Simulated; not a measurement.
# Si: the cost of one run

Method: DFT LDA, scalar-relativistic, plane waves, PAW.

3 further runs of the same task are left out: 3 set aside as unsound or not needed.

**1. The system as given**

Symmetry: P6_3/mmc, No. 194, hexagonal system. Conventional cell: a = 3.802 Å, b = 3.802 Å, c = 6.289 Å, α = 90.00°, β = 90.00°, γ = 120.00°. Si (site symmetry 3m) has 4 Si at 2.33 to 2.35 Å as nearest neighbours.

Structure file:

```xyz
4
Lattice="3.8020 0.0000 0.0000 -1.9010 3.2926 0.0000 0.0000 0.0000 6.2891" Properties=species:S:1:pos:R:3 pbc="T T T"
Si    0.0000    2.1951    0.3964
Si    1.9010    1.0975    3.5410
Si    0.0000    2.1951    2.7481
Si    1.9010    1.0975    5.8927
```

It goes back to an entry of the Materials Project, which need not be the stable form.

This cell was relaxed beforehand with the same method: volume 19.68 Å³/atom, gap on the mesh 0.27 eV.

The other end member, Pb, was computed beforehand with the same settings: E(σ→0) = -46407.9997 eV for 4 atoms, gap none (metal).

**2. A common cell for all compositions**

The supercell (0 -1 0; 0 0 -1; 2 1 0, in the relaxed cell's vectors) has 8 atoms and 8 Si sites. Mesh and smearing are the same for all, so that energies can be compared.

**3. End member Si in the supercell**

input.yaml reads:

```yaml
crystal:
  lattice:
    - [1.9009877657, -3.2926073947, 0.0]
    - [0.0, 0.0, -6.2891200333]
    - [5.702963297, 3.2926073948, 0.0]
  atoms:
    - { symbol: Si, position: [0.5, 0.9369667105, 0.1666666667] }
    - { symbol: Si, position: [0.0, 0.9369667105, 0.6666666667] }
    - { symbol: Si, position: [0.0, 0.4369667105, 0.3333333333] }
    - { symbol: Si, position: [0.5, 0.4369667105, 0.8333333333] }
    - { symbol: Si, position: [0.5, 0.5630332895, 0.1666666667] }
    - { symbol: Si, position: [0.0, 0.5630332895, 0.6666666667] }
    - { symbol: Si, position: [0.0, 0.0630332895, 0.3333333333] }
    - { symbol: Si, position: [0.5, 0.0630332895, 0.8333333333] }
basis:
  ecutwfc: 420
kpoints:
  mp_grid: { grid: [8, 6, 6] }
hamiltonian:
  xc: lda
scf:
  occupations: { method: gaussian, width: 0.1 }
output:
  forces: true
  stress: true
  eigenvalues: true
relax:
  adjacent_minimum: "off"
  f_tol: 0.015
  max_steps: 60
  cell: { stress_tol: 0.15 }
```

Started as:

```console
$ dft run input.yaml --threads 1 --pin off --max-ram 2560MiB --backend cpu --events-out ev --progress --plain --runs-dir out
```

**Question.** How long does this run take on 1 thread of Intel Xeon at 2.50GHz (Skylake/Cascade Lake), shared host, and how much memory does it need?

About 88 s, with a peak of 0.54 GiB.
